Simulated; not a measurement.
**MgTlB3: one candidate of a structure search**

Aim: relax a trial structure of MgTlB3 and see where it ends.

Computed with an electronic-structure code (DFT PBE, scalar-relativistic, plane waves, PAW, unless a step's input says otherwise).

### Step 1. The structure to begin with

Symmetry: Pm-3m, No. 221, cubic system. Conventional cell: a = 4.020 Å, b = 4.020 Å, c = 4.020 Å, α = 90.00°, β = 90.00°, γ = 90.00°. Around Mg (site symmetry m-3m) lie 6 B at 2.01 Å. Tl (site symmetry m-3m) is surrounded by 12 B at 2.84 Å. B (site symmetry 4/mmm) is surrounded by 2 Mg at 2.01 Å and 4 Tl at 2.84 Å.

As a file:

```cif
data_structure
_symmetry_space_group_name_H-M 'Pm-3m'
_symmetry_Int_Tables_number 221
_cell_length_a 4.0203
_cell_length_b 4.0203
_cell_length_c 4.0203
_cell_angle_alpha 90.000
_cell_angle_beta 90.000
_cell_angle_gamma 90.000
_cell_volume 64.98
loop_
_atom_site_label
_atom_site_type_symbol
_atom_site_symmetry_multiplicity
_atom_site_Wyckoff_symbol
_atom_site_fract_x
_atom_site_fract_y
_atom_site_fract_z
_atom_site_occupancy
Mg1 Mg 1 b 0.50000 0.50000 0.50000 1
Tl1 Tl 1 a 0.00000 0.00000 0.00000 1
B1 B 3 c 0.00000 0.50000 0.50000 1
```

A structure generator made this guess: species swapped into a database cell of CeBPd3 (Pm-3m, No. 221), with Tl on the Ce sites, Mg on the B sites and B on the Pd sites. The dimensions are guesses.

### Step 2. The guess as it stands, on a coarse mesh

input.yaml reads:

```yaml
crystal:
  lattice:
    - [4.02031312, 0.0, 0.0]
    - [0.0, 4.02031312, 0.0]
    - [0.0, 0.0, 4.02031312]
  atoms:
    - { symbol: Mg, position: [0.5, 0.5, 0.5] }
    - { symbol: Tl, position: [0.0, 0.0, 0.0] }
    - { symbol: B, position: [0.0, 0.5, 0.5] }
    - { symbol: B, position: [0.5, 0.0, 0.5] }
    - { symbol: B, position: [0.5, 0.5, 0.0] }
basis:
  ecutwfc: 420
kpoints:
  mp_grid: { grid: [4, 4, 4] }
hamiltonian:
  xc: pbe
scf:
  occupations: { method: gaussian, width: 0.1 }
  lower_state_search: "off"
output:
  forces: true
  stress: true
  eigenvalues: true
```

Launch:

```
$ dft run input.yaml --threads 1 --pin off --max-ram 2048MiB --backend cpu --events-out ev --progress --plain --runs-dir out
```

Output, shortened:

```text
[...]
SCF converged after 6 iterations
Free energy (F): -13823.765193 eV
[...]
E sigma→0 (E₀):  -13823.758421 eV
Entropy (-TS):   -0.013545 eV (-2.709 meV/atom)
Fermi energy:    9.795620 eV
[...]
--- Forces (eV/Å), atoms counted from 1 ---
  atom   1  Mg     0.00000000     0.00000000     0.00000000
  atom   2  Tl    -0.00000000     0.00000000     0.00000000
  atom   3  B      0.00000000     0.00000000     0.00000000
  atom   4  B     -0.00000000    -0.00000000     0.00000000
  atom   5  B      0.00000000    -0.00000000    -0.00000000
[...]
--- Stress (GPa, compression-positive) ---
       25.941343      -0.000000       0.000000
       -0.000000      25.941343       0.000000
       -0.000000      -0.000000      25.941343
  P = ⅓ Tr σ = 25.9413 GPa (259.413 kbar)
--- Band table (eV; the first three rows and the last of 10) ---
  k-point 0: bands = ["-64.1181", "-30.8932", "-30.8932", "-30.8932", "-1.8899", "-1.6569", "-1.6569", "-1.4147", "-1.4147", "-1.4147", "6.2065", "6.2065", "6.2065", "6.2964", "6.2964", "7.8210", "11.8614", "11.8614", "11.8614", "12.8623", "12.8623"]
[...]
```

Run time: 1.8 s. Hardware: 1 thread of Arm Neoverse N1, shared host; peak memory 0.29 GiB.

Read-out: pressure 25.9 GPa, largest force 0.00 eV/Å, gap on this mesh none (metal). A cheap, loose relaxation comes first.

### Step 3. Rough relaxation on the coarse mesh

Changes to input.yaml since step 2:

```diff
@@ -24 +24,6 @@
   eigenvalues: true
+relax:
+  adjacent_minimum: "off"
+  f_tol: 0.04
+  max_steps: 70
+  cell: { stress_tol: 0.4 }
```

Launch:

```
$ dft run input.yaml --threads 1 --pin off --max-ram 2048MiB --backend cpu --events-out ev --progress --plain --runs-dir out
```

Output:

```text
Warning: RAYON_NUM_THREADS=1 ignored (pool sized by the plan → 1); use --threads N
Engine: dft, aarch64-unknown-linux-gnu
Pseudopotentials: kind: paw
Pseudopotential: Mg, paw, valence charge 10, recommended cutoff 420 eV (normal), Mg.paw
Pseudopotential: Tl, paw, valence charge 13, recommended cutoff 420 eV (normal), Tl.paw
Pseudopotential: B, paw, valence charge 3, recommended cutoff 420 eV (normal), B.paw
Functional definition: PBE
  parameter kappa = 0.804
  parameter beta = 0.06672455060314922
  exchange = pbe_x(kappa = kappa, mu = beta*pi^2/3)
  correlation = pbe_c(beta = beta)
Crystal: 5 atoms, lattice volume = 64.980 Å³
Basis set: ecut = 420 eV, 1309 PW (Γ), exchange–correlation on 54×54×54 points (8 copies of the dense FFT grid, shifted against one another)
Bands: 21, of which v1, the nominal top of the filled ones, is band 16 counted from 1 (15 counted from 0)
Symmetry: 48 space group operations
Space group: Pm-3m (ITA 221), of the structure as read, at distance tolerance 4.0e-5 Å
k-points: 10 of 64
Non-local potential: Mg, projectors of the file, l = 0: 3, l = 1: 2, l = 2: 1
Non-local potential: Tl, projectors of the file, l = 0: 2, l = 1: 2, l = 2: 2, l = 3: 1
Non-local potential: B, projectors of the file, l = 0: 2, l = 1: 2, l = 2: 1
PAW form: soft (Blöchl's): semilocal exchange-correlation on the pseudo side does not see the compensation charge
PAW one-centre angular grid: Mg, 110 points (default); XC on 64 Gauss nodes
PAW one-centre angular grid: Tl, 590 points (default); XC on 64 Gauss nodes
PAW one-centre angular grid: B, 110 points (default); XC on 64 Gauss nodes
Initial density: superposition of atomic densities (neutral atoms: chi_scale 0, normalization atom), corrected by the library's trained network
Initial wavefunctions: pseudopotential atomic-orbital guess
Functional: x = pbe(κ = 0.804, μ = 0.2195149727645171), c = pbe(β = 0.06672455060314922)
SCF iter   1: F=—  HF=-13823.770132 eV  |F-HF|=—  |Δ(HF+E_count)|=         —  Δρ=3.28e-3  dr2=1.29e-2  ethr=1.77e-3  ⟨swp⟩=5.2  Hψ=978  notcnv=0
preconditioner: auto → Resta (q_TF=auto, 2.424 Å⁻¹)  ε∞=6.9  [insulator: Δε(μ)=0.169 eV  Ē_g=9.267 eV  σ=0.100 eV  W_gap=0.76  n_scr=18 (ndim 8)  ℏωp=22.6 eV  f_vac=0.000  D(μ)=2.25/eV (n_scr^D=18)  ε∞_Penn≈6.9]
SCF iter   2: F=—  HF=-13823.766192 eV  |F-HF|=—  |Δ(HF+E_count)|=   3.94e-3  Δρ=1.91e-3  dr2=3.65e-3  ethr=4.02e-5  ⟨swp⟩=1.5  Hψ=344  notcnv=0
SCF iter   3: F=—  HF=-13823.765449 eV  |F-HF|=—  |Δ(HF+E_count)|=   7.43e-4  Δρ=3.68e-4  dr2=1.29e-4  ethr=1.14e-5  ⟨swp⟩=2.0  Hψ=271  notcnv=0
SCF iter   4: F=—  HF=-13823.765435 eV  |F-HF|=—  |Δ(HF+E_count)|=   1.37e-5  Δρ=1.46e-4  dr2=1.19e-5  ethr=4.02e-7  ⟨swp⟩=2.2  Hψ=291  notcnv=0
SCF iter   5: F=—  HF=-13823.765193 eV  |F-HF|=—  |Δ(HF+E_count)|=   2.43e-4  Δρ=1.92e-5  dr2=2.08e-7  ethr=3.71e-8  ⟨swp⟩=2.1  Hψ=299  notcnv=0
SCF iter   6: F=-13823.765193 eV  HF=-13823.765193 eV  |F-HF|=3.46e-10  |Δ(HF+E_count)|=   1.54e-7  Δρ=4.90e-6  dr2=1.38e-8  ethr=3.13e-10  ⟨swp⟩=6.2  Hψ=930  notcnv=0
SCF 1 converged in 6 iterations: F = -13823.765193 eV  dr2 = 1.38e-8
relax step   1: F+E_penalty+E_count = -13823.76519287 eV  Δ(F+E_penalty+E_count) = +0.000e0 eV  max|allowed force component| = 3.259e-28 eV/Å  Δτ_max = 0.0000 Å  P = +25.941 GPa  Ω = 64.980 Å³  (6 SCF iters, dr2 threshold 1.00e-7 eV, accepted)
Crystal: 5 atoms, lattice volume = 74.954 Å³
Basis set: ecut = 420 eV, 1419 PW (Γ), exchange–correlation on 54×54×54 points (8 copies of the dense FFT grid, shifted against one another)
Initial density: handed on by an earlier stage of this run
Initial wavefunctions: those handed on with the density
iter 1 solved again at ethr=7.20e-4 eV; its pass at ethr=3.10e-3 eV (dr2=2.30e-1 eV) is discarded
SCF iter   1: F=—  HF=-13824.956078 eV  |F-HF|=—  |Δ(HF+E_count)|=         —  Δρ=1.05e-2  dr2=2.29e-1  ethr=7.20e-4  ⟨swp⟩=1.0  Hψ=1170  notcnv=0
preconditioner: auto → Resta (q_TF=auto, 2.367 Å⁻¹)  ε∞=6.3  [insulator: Δε(μ)=0.109 eV  Ē_g=9.155 eV  σ=0.100 eV  W_gap=0.56  n_scr=18 (ndim 8)  ℏωp=21.0 eV  f_vac=0.000  D(μ)=4.78/eV (n_scr^D=56)  ε∞_Penn≈6.3]
SCF iter   2: F=—  HF=-13824.897436 eV  |F-HF|=—  |Δ(HF+E_count)|=   5.86e-2  Δρ=5.95e-3  dr2=6.48e-2  ethr=7.17e-4  ⟨swp⟩=1.9  Hψ=262  notcnv=0
SCF iter   3: F=—  HF=-13824.876773 eV  |F-HF|=—  |Δ(HF+E_count)|=   2.07e-2  Δρ=1.19e-3  dr2=1.21e-3  ethr=2.03e-4  ⟨swp⟩=2.0  Hψ=314  notcnv=0
SCF iter   4: F=—  HF=-13824.876647 eV  |F-HF|=—  |Δ(HF+E_count)|=   1.26e-4  Δρ=2.31e-4  dr2=2.95e-5  ethr=3.77e-6  ⟨swp⟩=2.2  Hψ=297  notcnv=0
SCF iter   5: F=—  HF=-13824.876278 eV  |F-HF|=—  |Δ(HF+E_count)|=   3.69e-4  Δρ=3.90e-5  dr2=6.05e-7  ethr=9.22e-8  ⟨swp⟩=2.2  Hψ=360  notcnv=0
SCF iter   6: F=-13824.876278 eV  HF=-13824.876278 eV  |F-HF|=5.78e-9  |Δ(HF+E_count)|=   3.16e-7  Δρ=9.59e-6  dr2=4.83e-8  ethr=1.56e-9  ⟨swp⟩=5.6  Hψ=922  notcnv=0
SCF 2 converged in 6 iterations: F = -13824.876278 eV  dr2 = 4.83e-8
relax step   2: F+E_penalty+E_count = -13824.87627829 eV  Δ(F+E_penalty+E_count) = -1.111e0 eV  max|allowed force component| = 1.527e-29 eV/Å  Δτ_max = 0.0000 Å  P = +11.769 GPa  Ω = 74.954 Å³  energy of the carried Pulay correction = -7.310e-3 eV  (6 SCF iters, dr2 threshold 5.00e-7 eV, accepted)
Crystal: 5 atoms, lattice volume = 85.854 Å³
Basis set: ecut = 420 eV, 1743 PW (Γ), exchange–correlation on 54×54×54 points (8 copies of the dense FFT grid, shifted against one another)
iter 1 solved again at ethr=4.38e-4 eV; its pass at ethr=3.10e-3 eV (dr2=1.40e-1 eV) is discarded
SCF iter   1: F=—  HF=-13825.370366 eV  |F-HF|=—  |Δ(HF+E_count)|=         —  Δρ=7.37e-3  dr2=1.40e-1  ethr=4.38e-4  ⟨swp⟩=1.0  Hψ=1275  notcnv=0
preconditioner: auto → Resta (q_TF=auto, 2.314 Å⁻¹)  ε∞=6.1  [insulator: Δε(μ)=0.391 eV  Ē_g=8.722 eV  σ=0.100 eV  W_gap=0.77  n_scr=18 (ndim 8)  ℏωp=19.6 eV  f_vac=0.000  D(μ)=4.22/eV (n_scr^D=32)  ε∞_Penn≈6.1]
SCF iter   2: F=—  HF=-13825.333002 eV  |F-HF|=—  |Δ(HF+E_count)|=   3.74e-2  Δρ=3.90e-3  dr2=3.75e-2  ethr=4.38e-4  ⟨swp⟩=1.8  Hψ=227  notcnv=0
SCF iter   3: F=—  HF=-13825.320401 eV  |F-HF|=—  |Δ(HF+E_count)|=   1.26e-2  Δρ=7.54e-4  dr2=6.14e-4  ethr=1.17e-4  ⟨swp⟩=1.9  Hψ=285  notcnv=0
SCF iter   4: F=—  HF=-13825.320306 eV  |F-HF|=—  |Δ(HF+E_count)|=   9.43e-5  Δρ=2.10e-4  dr2=2.83e-5  ethr=1.92e-6  ⟨swp⟩=2.1  Hψ=364  notcnv=0
SCF iter   5: F=—  HF=-13825.319853 eV  |F-HF|=—  |Δ(HF+E_count)|=   4.54e-4  Δρ=3.95e-5  dr2=8.60e-7  ethr=8.85e-8  ⟨swp⟩=2.0  Hψ=361  notcnv=0
SCF iter   6: F=-13825.319853 eV  HF=-13825.319853 eV  |F-HF|=5.70e-8  |Δ(HF+E_count)|=   3.47e-7  Δρ=1.02e-5  dr2=6.69e-8  ethr=1.56e-9  ⟨swp⟩=5.8  Hψ=896  notcnv=0
SCF 3 converged in 6 iterations: F = -13825.319853 eV  dr2 = 6.69e-8
relax step   3: F+E_penalty+E_count = -13825.31985293 eV  Δ(F+E_penalty+E_count) = -4.436e-1 eV  max|allowed force component| = 6.442e-30 eV/Å  Δτ_max = 0.0000 Å  P = +2.368 GPa  Ω = 85.854 Å³  energy of the carried Pulay correction = -1.420e-2 eV  (6 SCF iters, dr2 threshold 5.00e-7 eV, accepted)
[... 11 lines left out ...]
relax step   4: F+E_penalty+E_count = -13825.34700798 eV  Δ(F+E_penalty+E_count) = -2.716e-2 eV  max|allowed force component| = 1.513e-29 eV/Å  Δτ_max = 0.0000 Å  P = +0.536 GPa  Ω = 89.113 Å³  energy of the carried Pulay correction = -1.608e-2 eV  (6 SCF iters, dr2 threshold 5.00e-7 eV, accepted)
[... 13 lines left out ...]
relax step   5: F+E_penalty+E_count = -13825.34814551 eV  Δ(F+E_penalty+E_count) = -1.138e-3 eV  max|allowed force component| = 4.169e-30 eV/Å  Δτ_max = 0.0000 Å  P = -0.014 GPa  Ω = 90.189 Å³  energy of the carried Pulay correction = -1.668e-2 eV  (6 SCF iters, dr2 threshold 5.00e-7 eV, accepted)
[... 12 lines left out ...]
relax step   6: F+E_penalty+E_count = -13825.38732705 eV  Δ(F+E_penalty+E_count) = -3.918e-2 eV  max|allowed force component| = 2.038e-29 eV/Å  Δτ_max = 0.0000 Å  P = +0.430 GPa  Ω = 90.189 Å³  stress off target by 4.30e-1 GPa  SCF on the basis re-selected at this cell (its energy is not comparable with the rows above)  (6 SCF iters)
[... 13 lines left out ...]
relax step   7: F+E_penalty+E_count = -13825.38827158 eV  Δ(F+E_penalty+E_count) = -9.445e-4 eV  max|allowed force component| = 1.335e-29 eV/Å  Δτ_max = 0.0000 Å  P = +0.047 GPa  Ω = 91.042 Å³  energy of the carried Pulay correction = -3.159e-4 eV  (6 SCF iters, dr2 threshold 4.61e-7 eV, accepted)
Basis set: ecut = 420 eV, 1791 PW (Γ), exchange–correlation on 64×64×64 points (8 copies of the dense FFT grid, shifted against one another)
iter 1 solved again at ethr=1.21e-7 eV; its pass at ethr=3.10e-3 eV (dr2=3.88e-5 eV) is discarded
SCF iter   1: F=—  HF=-13825.388523 eV  |F-HF|=—  |Δ(HF+E_count)|=         —  Δρ=2.81e-5  dr2=5.28e-8  ethr=1.21e-7  ⟨swp⟩=3.1  Hψ=1494  notcnv=0
preconditioner: auto → Resta (q_TF=auto, 2.292 Å⁻¹)  ε∞=6.2  [insulator: Δε(μ)=0.319 eV  Ē_g=8.356 eV  σ=0.100 eV  W_gap=0.51  n_scr=18 (ndim 8)  ℏωp=19.1 eV  f_vac=0.000  D(μ)=3.30/eV (n_scr^D=26)  ε∞_Penn≈6.2]
SCF iter   2: F=—  HF=-13825.388571 eV  |F-HF|=—  |Δ(HF+E_count)|=   4.76e-5  Δρ=1.43e-5  dr2=1.08e-8  ethr=1.65e-10  ⟨swp⟩=2.3  Hψ=375  notcnv=0
iter 3 did not close the SCF: its close was put off for the readings that it lacked (scf_convergence_deferred on its scf_iter line)
SCF iter   3: F=-13825.388572 eV  HF=-13825.388572 eV  |F-HF|=2.50e-7  |Δ(HF+E_count)|=   1.06e-6  Δρ=6.28e-6  dr2=2.39e-9  ethr=3.38e-11  ⟨swp⟩=2.5  Hψ=375  notcnv=0
iter 4 did not close the SCF: its close was put off for the readings that it lacked (scf_convergence_deferred on its scf_iter line)
SCF iter   4: F=-13825.388572 eV  HF=-13825.388572 eV  |F-HF|=1.29e-9  |Δ(HF+E_count)|=   2.49e-7  Δρ=5.42e-7  dr2=8.31e-11  ethr=7.46e-12  ⟨swp⟩=2.0  Hψ=282  notcnv=0
iter 5 did not close the SCF: its close was put off for the readings that it lacked (scf_convergence_deferred on its scf_iter line)
SCF iter   5: F=-13825.388572 eV  HF=-13825.388572 eV  |F-HF|=5.46e-12  |Δ(HF+E_count)|=   1.31e-9  Δρ=8.38e-8  dr2=1.05e-11  ethr=1.00e-12  ⟨swp⟩=1.0  Hψ=210  notcnv=0
SCF iter   6: F=-13825.388572 eV  HF=-13825.388572 eV  |F-HF|=3.64e-12  |Δ(HF+E_count)|=  1.82e-12  Δρ=1.79e-8  dr2=4.10e-13  ethr=1.00e-12  ⟨swp⟩=1.8  Hψ=476  notcnv=0
SCF 8 converged in 6 iterations: F = -13825.388572 eV  dr2 = 4.10e-13
relax step   8: F+E_penalty+E_count = -13825.38857187 eV  Δ(F+E_penalty+E_count) = -3.003e-4 eV  max|allowed force component| = 1.427e-29 eV/Å  Δτ_max = 0.0000 Å  P = +0.046 GPa  Ω = 91.042 Å³  stress off target by 4.59e-2 GPa  SCF on the basis re-selected at this cell (its energy is not comparable with the rows above)  (6 SCF iters)
basis re-selected at this cell: Δ(F+E_penalty+E_count) = -3.003e-4 eV, ΔP = -0.001 GPa vs the last step (what re-selecting the basis moved, of the pressure what is left beyond the Pulay correction that the steps carried, after the strain that the cell walked since its last selection, with what the two solves' SCF thresholds leave and, on support functions, any second-order correction that the steps lacked; it is no measure of the basis error at this ecutwfc). The dense FFT grid was sized anew with the basis: this SCF ran on 32×32×32 points, the steps before it on 30×30×30, so part of this shift can come from that change (see relax.cell in the input reference). This SCF's stress stands 4.59e-2 GPa from its target on what of the cell is left free (relax.cell.stress_tol is 4.00e-1 GPa) and its largest allowed force component is 1.43e-29 eV/Å (relax.f_tol is 4.00e-2 eV/Å): within both
SCF converged after 6 iterations
Free energy (F): -13825.388572 eV
Harris-Foulkes:  -13825.388572 eV  (|F-HF|=3.64e-12)
Internal energy: -13825.372092 eV  (E = F + TS)
E sigma→0 (E₀):  -13825.380332 eV
Entropy (-TS):   -0.016480 eV (-3.296 meV/atom)
Fermi energy:    5.749884 eV
--- Per-component energies (eV) ---
  E_band       = -368.692497
  E_kinetic    = 516.987541
  E_local      = -2825.332986  (includes V_loc(G=0)·N_el)
  E_nonlocal   = 459.912465
  E_hartree    = 1031.496078
  E_xc         = -343.757583
  E_vxc        = -277.615581  (∫ρ·V_xc dr)
  E_paw        = -10690.721117  (= ΣΔE_a)
  E_vpaw       = -305.636135  (= ΣTr[D̂ρ^β])
  E_aug_tail   = 0.000022  (compensation charges beyond the density's cutoff)
  E_ewald      = -1973.956511
  E_smearing   = -0.016480  (= −TS)
  E_closure    = 0.000000  (closes the sum)
  Σ components = -13825.388572   (vs F -13825.388572, Δ=0.00e0)
--- Forces (eV/Å), atoms counted from 1 ---
  atom   1  Mg     0.00000000     0.00000000     0.00000000
  atom   2  Tl     0.00000000    -0.00000000    -0.00000000
  atom   3  B      0.00000000    -0.00000000     0.00000000
  atom   4  B      0.00000000     0.00000000     0.00000000
  atom   5  B      0.00000000     0.00000000    -0.00000000
  max |Σ_I F_I| component: 1.80e-29 eV/Å
--- Stress (GPa, compression-positive) ---
        0.045884       0.000000      -0.000000
        0.000000       0.045884      -0.000000
       -0.000000       0.000000       0.045884
  P = ⅓ Tr σ = 0.0459 GPa (0.459 kbar)
--- Band table (eV; the first three rows and the last of 10) ---
  k-point 0: bands = ["-68.1803", "-34.9387", "-34.9387", "-34.9387", "-5.1093", "-5.1093", "-5.0345", "-5.0345", "-5.0345", "-3.5801", "1.9504", "1.9504", "2.7968", "3.4248", "3.4248", "3.4248", "7.7997", "7.7997", "7.7997", "8.2024", "8.2024"]
  k-point 1: bands = ["-68.1803", "-34.9386", "-34.9386", "-34.9386", "-5.1026", "-5.0808", "-5.0520", "-5.0520", "-5.0333", "-3.1523", "0.1343", "1.9915", "2.6742", "3.8281", "3.8281", "5.5697", "6.9579", "6.9579", "7.3892", "7.7339", "8.2620"]
  k-point 2: bands = ["-68.1803", "-34.9386", "-34.9386", "-34.9386", "-5.0959", "-5.0694", "-5.0694", "-5.0541", "-5.0322", "-1.9768", "-1.7754", "2.0351", "2.9188", "4.5806", "4.5806", "5.7476", "5.7476", "6.0668", "7.0365", "8.5645", "8.5645"]
  k-point 9: bands = ["-68.1803", "-34.9385", "-34.9385", "-34.9385", "-5.1274", "-5.1274", "-5.1274", "-4.9972", "-4.9972", "0.5242", "0.5242", "0.5242", "1.1575", "1.6313", "3.0978", "3.0978", "3.0978", "8.1897", "8.1897", "9.6229", "9.6229"]
--- Relaxed structure (6 steps of the walk, 6 accepted, 2 SCFs on fresh bases) ---
  F+E_penalty+E_count = -13825.38857187 eV   max|allowed force component| = 1.427e-29 eV/Å   (the final SCF, on the basis selected at the relaxed cell)
  cell:  # Å, volume = 91.0418 Å³
    - [4.498629406554805, 7.318533788671496e-33, 2.8567960841743996e-33]
    - [4.237045877651918e-33, 4.498629406554805, -2.5679065925163143e-34]
    - [1.5728427879162425e-33, -1.2839532962581572e-34, 4.498629406554804]
  atoms:
    - { symbol: Mg, position: [0.5, 0.5, 0.5] }
    - { symbol: Tl, position: [3.117016957992686e-33, -2.554931932780317e-34, -3.832397899171238e-34] }
    - { symbol: B, position: [-8.431275378172437e-34, 0.5, 0.5] }
    - { symbol: B, position: [0.5, -2.1716921428636116e-33, 0.5] }
    - { symbol: B, position: [0.5, 0.5, -1.2774659663904348e-34] }
```

Run time: 17 s. Hardware: 1 thread of Arm Neoverse N1, shared host; peak memory 0.33 GiB.

The steps of the relaxation:

```
step  energy from step 1 (eV/cell)  largest force component (eV/Å)  pressure (GPa)  volume (Å³)
   1                        0.0000                          0.0000           25.94        64.98
   2                       -1.1111                          0.0000           11.77        74.95
   3                       -1.5547                          0.0000            2.37        85.85
   4                       -1.5818                          0.0000            0.54        89.11
   5                       -1.5830                          0.0000           -0.01        90.19
   6                       -1.6221                          0.0000            0.43        90.19
   7                       -1.6231                          0.0000            0.05        91.04
   8                       -1.6234                          0.0000            0.05        91.04
```

Step 1 is the start. Steps 6, 8 each repeat the geometry before them on a plane-wave basis chosen anew, so the energy can jump there without any move.

|  | before | after | change |
| --- | --- | --- | --- |
| a (Å) | 4.020 | 4.499 | +11.9 % |
| b (Å) | 4.020 | 4.499 | +11.9 % |
| c (Å) | 4.020 | 4.499 | +11.9 % |
| volume (Å³/atom) | 13.00 | 18.21 | +40.1 % |
| shortest distance (Å) | 2.010 | 2.249 | +11.9 % |
| space group (0.01 Å) | Pm-3m | Pm-3m | same |

The run keeps the 48 symmetry operations of the start, so it could not have lowered the symmetry.

(Continued in part 2 of 2.)
